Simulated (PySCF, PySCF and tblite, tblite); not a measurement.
# 4-(methylthio)benzyl alcohol (C₈H₁₀OS): a path driven as rotation about a bond, and NMR exchange, part 3 of 3

PySCF and tblite. Atoms count from 0. Earlier steps stand in the parts before.

### Step 10. Shieldings, start: PBE0/pcSseg-1 in acetone

Job settings and geometry (Å):

```
{"job": {"kind": "nmr", "xc": "PBE0", "basis": "pcSseg-1", "solvent": "acetone", "pop": false}, "charge": 0, "multiplicity": 1}
C      3.705358    -0.646912     0.521985
S      2.924892     0.141754    -0.914941
C      1.198508     0.107059    -0.538596
C      0.665872    -0.391641     0.640825
C     -0.703583    -0.371398     0.837421
C     -1.559319     0.145803    -0.123968
C     -3.050486     0.155500     0.105884
O     -3.415892     0.254085     1.462094
C     -1.016678     0.646527    -1.302650
C      0.345776     0.625415    -1.511080
H      3.338917    -1.663389     0.631749
H      4.768969    -0.660048     0.304880
H      3.519919    -0.059951     1.416908
H      1.298724    -0.799417     1.412563
H     -1.117700    -0.766529     1.753834
H     -3.508274     0.967786    -0.478824
H     -3.481725    -0.790849    -0.239215
H     -3.018701     1.051310     1.830235
H     -1.668104     1.053066    -2.062736
H      0.768379     1.012508    -2.425755
```

Output:

```text
coarse grid: 17600 points
cycle   1  E = -783.4822035115  dE =  1.615e+00  |g| = 6.310e-01  |ddm| = 4.443e+00
cycle   2  E = -783.4447390570  dE =  3.746e-02  |g| = 8.032e-01  |ddm| = 1.460e+00
cycle   3  E = -783.5611876677  dE = -1.164e-01  |g| = 7.515e-02  |ddm| = 8.878e-01
cycle   4  E = -783.5622302996  dE = -1.043e-03  |g| = 2.664e-02  |ddm| = 1.000e-01
cycle   5  E = -783.5623965710  dE = -1.663e-04  |g| = 7.293e-03  |ddm| = 3.781e-02
cycle   6  E = -783.5624090145  dE = -1.244e-05  |g| = 2.291e-03  |ddm| = 1.063e-02
cycle   7  E = -783.5624101381  dE = -1.124e-06  |g| = 6.652e-04  |ddm| = 2.704e-03
final grid: 166344 points
cycle   8  E = -783.6349691470  dE = -4.713e-05  |g| = 1.138e-02  |ddm| = 6.317e-02
cycle   9  E = -783.6349540275  dE =  1.512e-05  |g| = 1.426e-02  |ddm| = 2.523e-02
cycle  10  E = -783.6349996568  dE = -4.563e-05  |g| = 1.162e-03  |ddm| = 1.430e-02
cycle  11  E = -783.6349999138  dE = -2.570e-07  |g| = 2.321e-04  |ddm| = 1.227e-03
cycle  12  E = -783.6349999240  dE = -1.022e-08  |g| = 8.061e-05  |ddm| = 2.992e-04
cycle  13  E = -783.6349999255  dE = -1.446e-09  |g| = 2.410e-05  |ddm| = 1.035e-04
cycle  14  E = -783.6349999256  dE = -1.401e-10  |g| = 8.376e-06  |ddm| = 3.050e-05
converged SCF energy = -783.6349999256

GIAO shielding tensors (ppm)
atom      isotropic    diamagn.    paramagn.     s11        s22        s33       span
  0 C      169.044     251.918     -82.875    159.517    163.624    183.990     24.473
  1 S      502.597    1056.633    -554.037    362.544    403.346    741.899    379.354
  2 C       41.197     263.243    -222.046    -46.092     16.945    152.738    198.830
  3 C       60.289     253.307    -193.017    -45.089     45.040    180.917    226.006
  4 C       54.880     252.664    -197.784    -54.400     36.493    182.548    236.948
  5 C       41.926     264.479    -222.553    -48.981      6.752    168.007    216.989
  6 C      117.478     238.111    -120.634     89.449    111.384    151.599     62.150
  7 O      303.823     391.032     -87.208    258.250    304.902    348.318     90.068
  8 C       55.552     251.589    -196.038    -46.855     42.781    170.728    217.582
  9 C       56.620     251.331    -194.711    -45.281     48.231    166.911    212.192
 10 H       29.061      30.711      -1.649     24.402     26.538     36.244     11.842
 11 H       29.207      26.729       2.478     23.718     26.377     37.526     13.807
 12 H       29.006      30.737      -1.731     24.288     26.476     36.254     11.966
 13 H       24.283      35.511     -11.228     18.999     23.125     30.724     11.725
 14 H       23.578      33.603     -10.025     19.161     22.304     29.269     10.108
 15 H       26.627      27.915      -1.287     20.589     27.661     31.632     11.043
 16 H       26.603      26.562       0.041     22.407     26.885     30.518      8.112
 17 H       30.430      32.106      -1.676     22.879     27.650     40.761     17.882
 18 H       24.179      32.542      -8.363     20.282     24.368     27.887      7.605
 19 H       24.135      32.020      -7.885     19.450     23.591     29.364      9.914
```

Wall time 53 s (1 thread of Arm Neoverse V1, shared host); peak memory 1.2 GiB.

Key values: HOMO -6.10 eV, LUMO -0.36 eV; dipole 1.38 D.

### Step 11. Single-point energy, saddle of leg 1: PBE0/pcSseg-1 in acetone

Job settings and geometry (Å):

```
{"job": {"kind": "sp", "xc": "PBE0", "basis": "pcSseg-1", "solvent": "acetone", "pop": false}, "charge": 0, "multiplicity": 1}
C      3.539847    -0.936078    -0.203995
S      3.040745     0.806478    -0.025156
C      1.269071     0.549486    -0.031853
C      0.601289     0.326599     1.160102
C     -0.764685     0.111365     1.148234
C     -1.471134     0.126208    -0.047549
C     -2.961667    -0.112649    -0.056083
O     -3.601149     0.215436     1.152340
C     -0.789892     0.357919    -1.236482
C      0.576210     0.568337    -1.231585
H      3.148378    -1.330384    -1.137280
H      4.624457    -0.948536    -0.215478
H      3.165226    -1.508012     0.639932
H      1.150694     0.322411     2.089361
H     -1.293689    -0.073474     2.071825
H     -3.416188     0.432214    -0.897471
H     -3.157036    -1.180669    -0.204388
H     -3.435009     1.144394     1.348641
H     -1.333155     0.374749    -2.170446
H      1.107686     0.754206    -2.152669
```

Output:

```text
coarse grid: 17600 points
cycle   1  E = -783.4825869675  dE =  1.591e+00  |g| = 6.239e-01  |ddm| = 4.406e+00
cycle   2  E = -783.4470125558  dE =  3.557e-02  |g| = 7.938e-01  |ddm| = 1.444e+00
cycle   3  E = -783.5593813425  dE = -1.124e-01  |g| = 7.748e-02  |ddm| = 8.704e-01
cycle   4  E = -783.5604882557  dE = -1.107e-03  |g| = 2.735e-02  |ddm| = 1.037e-01
cycle   5  E = -783.5606572831  dE = -1.690e-04  |g| = 8.492e-03  |ddm| = 3.831e-02
cycle   6  E = -783.5606731752  dE = -1.589e-05  |g| = 3.518e-03  |ddm| = 1.324e-02
cycle   7  E = -783.5606762792  dE = -3.104e-06  |g| = 9.401e-04  |ddm| = 4.622e-03
final grid: 166344 points
cycle   8  E = -783.6328760842  dE = -4.352e-05  |g| = 1.118e-02  |ddm| = 5.500e-02
cycle   9  E = -783.6328616632  dE =  1.442e-05  |g| = 1.401e-02  |ddm| = 2.549e-02
cycle  10  E = -783.6329050549  dE = -4.339e-05  |g| = 1.229e-03  |ddm| = 1.413e-02
cycle  11  E = -783.6329053614  dE = -3.065e-07  |g| = 2.353e-04  |ddm| = 1.329e-03
cycle  12  E = -783.6329053717  dE = -1.029e-08  |g| = 1.221e-04  |ddm| = 3.684e-04
cycle  13  E = -783.6329053754  dE = -3.712e-09  |g| = 3.269e-05  |ddm| = 1.746e-04
cycle  14  E = -783.6329053756  dE = -2.412e-10  |g| = 9.180e-06  |ddm| = 4.009e-05
converged SCF energy = -783.6329053756
```

Run time: 24 s. Hardware: 1 thread of Arm Neoverse V1, shared host; peak memory 0.86 GiB.

In short: HOMO -6.68 eV, LUMO -0.62 eV; dipole 1.65 D.

### Step 12. Shieldings, end: PBE0/pcSseg-1 in acetone

Job settings and geometry (Å):

```
{"job": {"kind": "nmr", "xc": "PBE0", "basis": "pcSseg-1", "solvent": "acetone", "pop": false}, "charge": 0, "multiplicity": 1}
C      3.720797    -0.468857    -0.723612
S      2.958910     0.015195     0.851601
C      1.224144     0.001313     0.514298
C      0.383921     0.265624     1.593032
C     -0.983834     0.277772     1.421249
C     -1.543585     0.032515     0.171922
C     -3.041336     0.041855    -0.009969
O     -3.719269     0.884064     0.891138
C     -0.699689    -0.227071    -0.898036
C      0.674188    -0.246504    -0.735312
H      3.517838     0.280043    -1.483731
H      4.787814    -0.514327    -0.528603
H      3.358934    -1.447544    -1.024885
H      0.818247     0.456517     2.562511
H     -1.633798     0.474792     2.261083
H     -3.284881     0.310999    -1.049411
H     -3.440813    -0.960886     0.179207
H     -3.357967     1.774156     0.812483
H     -1.118024    -0.418762    -1.876122
H      1.299232    -0.450518    -1.589816
```

Output:

```text
coarse grid: 17600 points
cycle   1  E = -783.4823101446  dE =  1.615e+00  |g| = 6.308e-01  |ddm| = 4.442e+00
cycle   2  E = -783.4450873916  dE =  3.722e-02  |g| = 8.023e-01  |ddm| = 1.433e+00
cycle   3  E = -783.5612308137  dE = -1.161e-01  |g| = 7.500e-02  |ddm| = 8.690e-01
cycle   4  E = -783.5622688354  dE = -1.038e-03  |g| = 2.642e-02  |ddm| = 9.890e-02
cycle   5  E = -783.5624325418  dE = -1.637e-04  |g| = 7.007e-03  |ddm| = 3.762e-02
cycle   6  E = -783.5624440814  dE = -1.154e-05  |g| = 2.108e-03  |ddm| = 1.058e-02
cycle   7  E = -783.5624450084  dE = -9.270e-07  |g| = 5.538e-04  |ddm| = 2.551e-03
final grid: 166344 points
cycle   8  E = -783.6349371953  dE = -5.101e-05  |g| = 1.138e-02  |ddm| = 6.935e-02
cycle   9  E = -783.6349223931  dE =  1.480e-05  |g| = 1.425e-02  |ddm| = 2.527e-02
cycle  10  E = -783.6349676652  dE = -4.527e-05  |g| = 1.141e-03  |ddm| = 1.413e-02
cycle  11  E = -783.6349679051  dE = -2.400e-07  |g| = 2.398e-04  |ddm| = 1.201e-03
cycle  12  E = -783.6349679156  dE = -1.042e-08  |g| = 7.937e-05  |ddm| = 3.098e-04
cycle  13  E = -783.6349679169  dE = -1.371e-09  |g| = 2.233e-05  |ddm| = 1.050e-04
cycle  14  E = -783.6349679170  dE = -1.112e-10  |g| = 7.047e-06  |ddm| = 2.683e-05
converged SCF energy = -783.6349679170

GIAO shielding tensors (ppm)
atom      isotropic    diamagn.    paramagn.     s11        s22        s33       span
  0 C      168.980     251.940     -82.960    159.132    163.680    184.128     24.996
  1 S      502.617    1056.635    -554.018    363.612    402.758    741.480    377.868
  2 C       41.234     263.272    -222.038    -46.034     17.037    152.698    198.733
  3 C       55.933     251.242    -195.309    -47.196     47.687    167.308    214.503
  4 C       56.366     251.420    -195.055    -51.099     37.292    182.904    234.002
  5 C       41.941     264.382    -222.442    -48.978      7.059    167.741    216.719
  6 C      117.456     239.944    -122.489     89.332    111.084    151.951     62.620
  7 O      304.459     389.605     -85.146    258.747    304.902    349.728     90.980
  8 C       54.393     252.519    -198.126    -49.778     42.265    170.693    220.471
  9 C       60.840     253.462    -192.623    -43.237     45.329    180.426    223.663
 10 H       28.979      30.722      -1.743     24.208     26.441     36.289     12.082
 11 H       29.207      26.720       2.487     23.714     26.378     37.531     13.817
 12 H       29.105      30.708      -1.602     24.454     26.621     36.241     11.787
 13 H       24.008      32.117      -8.109     19.286     23.340     29.397     10.111
 14 H       23.667      32.720      -9.053     19.326     22.798     28.876      9.549
 15 H       26.596      28.515      -1.919     20.527     27.688     31.574     11.047
 16 H       26.586      26.902      -0.317     22.274     27.031     30.453      8.178
 17 H       30.434      31.995      -1.561     22.778     27.774     40.752     17.974
 18 H       24.094      33.557      -9.463     20.087     23.906     28.288      8.201
 19 H       24.409      35.466     -11.057     19.174     23.421     30.632     11.458
```

Run time: 53 s. Hardware: 1 thread of Arm Neoverse V1, shared host; peak memory 1.2 GiB.

Key values: HOMO -6.10 eV, LUMO -0.37 eV; dipole 3.36 D.

### Step 13. Second level: PBE0/pcSseg-1 + D3(BJ), IEF-PCM acetone

Job settings and geometry (Å):

```
{"job": {"smiles": "CSc1ccc(CO)cc1", "charge": 0, "mult": 1, "motion": "rotation", "what": "aryl ether", "atoms": [2, 1], "drives": [{"terms": [["t", [3, 2, 1, 0], 0.5], ["t", [9, 2, 1, 0], 0.5]], "by": 180, "n": 12}], "study": "path", "level": {"kind": "nmr", "xc": "PBE0", "basis": "pcSseg-1", "solvent": "acetone", "wide": true}, "fields": [250, 360, 600], "first": 3, "seed": 76, "kind": "pathvar"}, "charge": 0, "multiplicity": 1}
C      3.705358    -0.646912     0.521985
S      2.924892     0.141754    -0.914941
C      1.198508     0.107059    -0.538596
C      0.665872    -0.391641     0.640825
C     -0.703583    -0.371398     0.837421
C     -1.559319     0.145803    -0.123968
C     -3.050486     0.155500     0.105884
O     -3.415892     0.254085     1.462094
C     -1.016678     0.646527    -1.302650
C      0.345776     0.625415    -1.511080
H      3.338917    -1.663389     0.631749
H      4.768969    -0.660048     0.304880
H      3.519919    -0.059951     1.416908
H      1.298724    -0.799417     1.412563
H     -1.117700    -0.766529     1.753834
H     -3.508274     0.967786    -0.478824
H     -3.481725    -0.790849    -0.239215
H     -3.018701     1.051310     1.830235
H     -1.668104     1.053066    -2.062736
H      0.768379     1.012508    -2.425755
```

Output:

```text
stationary points (kcal/mol above the start)
  n  kind          group   xTB      DFT    lowest mode
  0  minimum      C1       0.00     0.00      32.8
  1  saddle       C1       1.82     1.26     -42.4
  2  minimum      C1       0.06     0.02      29.9

GFN2-xTB energies: T/K, barrier G, reaction G (kcal/mol), k forward, k back (1/s)
 150.00     1.75     0.07   8.94e+09   1.11e+10
 200.00     1.83     0.07   4.18e+10   4.98e+10
 250.00     1.93     0.07   1.08e+11   1.25e+11
 298.15     2.03     0.08   2.01e+11   2.28e+11
 350.00     2.16     0.08   3.27e+11   3.66e+11
 400.00     2.29     0.08   4.66e+11   5.17e+11
 500.00     2.58     0.09   7.76e+11   8.47e+11

PBE0/pcSseg-1 + D3(BJ), IEF-PCM dimethylsulfoxide energies: T/K, barrier G, reaction G (kcal/mol), k forward, k back (1/s)
 150.00     1.22     0.02   5.26e+10    5.7e+10
 200.00     1.30     0.03   1.58e+11   1.69e+11
 250.00     1.40     0.03   3.12e+11   3.32e+11
 298.15     1.51     0.03   4.89e+11   5.19e+11
 350.00     1.63     0.04   6.98e+11   7.37e+11
 400.00     1.76     0.04   9.06e+11   9.54e+11
 500.00     2.05     0.05   1.32e+12   1.38e+12

PBE0/pcSseg-1 + D3(BJ), IEF-PCM acetone energies: T/K, barrier G, reaction G (kcal/mol), k forward, k back (1/s)
 150.00     1.18     0.03   5.88e+10   6.46e+10
 200.00     1.27     0.03   1.72e+11   1.86e+11
 250.00     1.37     0.04   3.33e+11   3.58e+11
 298.15     1.47     0.04   5.18e+11   5.53e+11
 350.00     1.60     0.04   7.32e+11   7.78e+11
 400.00     1.73     0.04   9.45e+11      1e+12
 500.00     2.02     0.05   1.37e+12   1.44e+12
```

Run time: 5 min. Hardware: 1 thread of Arm Neoverse V1, shared host; peak memory 1.2 GiB. This counts the runs that the step sums up.

Barriers by level (kcal/mol; entropies in cal/(mol K)). Zero-point and thermal terms come from xTB in every row. ΔG‡ leaves symmetry out; the rate counts one path; effective ΔG‡, where given, is the barrier that would give that rate by Eyring's equation alone:

```tsv
level	ΔE‡	with zero-point	ΔH‡	ΔS‡	ΔG‡ (298 K)	ΔE of reaction	k at 298 K (1/s)	effective ΔG‡
GFN2-xTB	1.82	1.59	1.17	-2.9	2.03	0.06	2e+11	2.03
PBE0/pcSseg-1 + D3(BJ), IEF-PCM dimethylsulfoxide	1.29	1.06	0.64	-2.9	1.51	0.02	4.9e+11	1.51
PBE0/pcSseg-1 + D3(BJ), IEF-PCM acetone	1.26	1.03	0.61	-2.9	1.47	0.02	5.2e+11	1.47
```

### Step 14. What came out

What follows sums up all 3 parts.

| quantity | value |
| --- | --- |
| barrier (PBE0/pcSseg-1 + D3(BJ), IEF-PCM dimethylsulfoxide) | ΔE‡ 1.3, ΔG‡(298 K) 1.5 kcal/mol |
| barrier (GFN2-xTB) | ΔE‡ 1.8 kcal/mol |
| rate at 298 K | 4.9e+11 s⁻¹ |
| end of the path | 0.0 kcal/mol from the start |

What this shows: The barrier is 1.3 kcal/mol at the DFT level (xTB: 1.8); with thermal terms and the count of paths the DFT value gives a rate of 4.9e+11 s⁻¹ at 298 K. An error of 1.4 kcal/mol changes that rate tenfold.
